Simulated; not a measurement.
**N on a NaCl(100) slab cut from the Fm-3m phase: an adsorbate moved over the surface**

Method: DFT PBE, scalar-relativistic, plane waves, PAW.

## 1. The starting structure

The structure is cubic, space group Fm-3m (No. 225). The conventional cell has a = 5.696 Å, b = 5.696 Å, c = 5.696 Å, α = 90.00°, β = 90.00°, γ = 90.00°. Na (site symmetry m-3m) has 6 Cl at 2.85 Å as nearest neighbours. Around Cl (site symmetry m-3m) lie 6 Na at 2.85 Å.

Structure file:

```
Na Cl
1.0
     0.00000    2.84779    2.84779
     2.84779    0.00000    2.84779
     2.84779    2.84779    0.00000
Na Cl
1 1
Direct
  0.00000 0.00000 0.00000
  0.50000 0.50000 0.50000
```

It is the result of an earlier relaxation at this level (volume 23.10 Å³/atom; gap on the mesh: 5.00 eV).

## 3. Setting up the map

Atoms count from 1 in the order of the input.

N is moved over the surface cell; relaxed at each place: the height of the adsorbate's atoms; substrate rigid; the origin of the map has the adsorbate above Cl4.

First coordinate, position of N5 along the first surface vector, from above Cl4: 10 values from 0.0 to 0.9, periodic. Second coordinate, position of N5 along the second surface vector, from above Cl4: 10 values from 0.0 to 0.9, periodic.

Relaxed at each point: the height of the adsorbate's atoms; substrate rigid. Points are written as (first, second).

The two vectors of the plane (Å): (4.027, 0.000, 0.000); (0.000, 4.027, 0.000).

(The set-up runs are not shown.)

## 4. Grid point (2/10, 2/10) of the map's two axes

Input file input.yaml:

```yaml
crystal:
  lattice:
    - [4.027379662, 0.0, 0.0]
    - [0.0, 4.027379662, 0.0]
    - [0.0, 0.0, 18.3776080578]
  atoms:
    - { symbol: Na, position: [0.5, 0.5, 0.2176561818] }
    - { symbol: Cl, position: [0.0, 0.0, 0.2176561818] }
    - { symbol: Na, position: [0.0, 0.0, 0.3687830038] }
    - { symbol: Cl, position: [0.5, 0.5, 0.3742384774] }
    - { symbol: "N", position: [0.7, 0.7, 0.457160425], spin: 3.0 }
basis:
  ecutwfc: 420
kpoints:
  mp_grid: { grid: [7, 7, 1] }
hamiltonian:
  xc: pbe
scf:
  occupations: { method: gaussian, width: 0.05 }
output:
  forces: true
  eigenvalues: true
  populations: true
magnetization:
  spin_polarized: true
relax:
  adjacent_minimum: "off"
  f_tol: 0.025
  max_steps: 16
  constraints: [{ sites: [0, 1, 2, 3] }, { sites: [4], fix: xy }]
efield:
  axis: 3
  dipole_correction: true
  ramp_width: 0.04
```

Started as:

```bash
$ dft run input.yaml --threads 1 --pin off --max-ram 3072MiB --backend cpu --events-out ev --progress --plain --runs-dir out
```

**Question.** How long does this run take on 1 thread of Arm Neoverse V2, shared host, and how much memory does it need?

About 1.7 min, with a peak of 0.53 GiB.
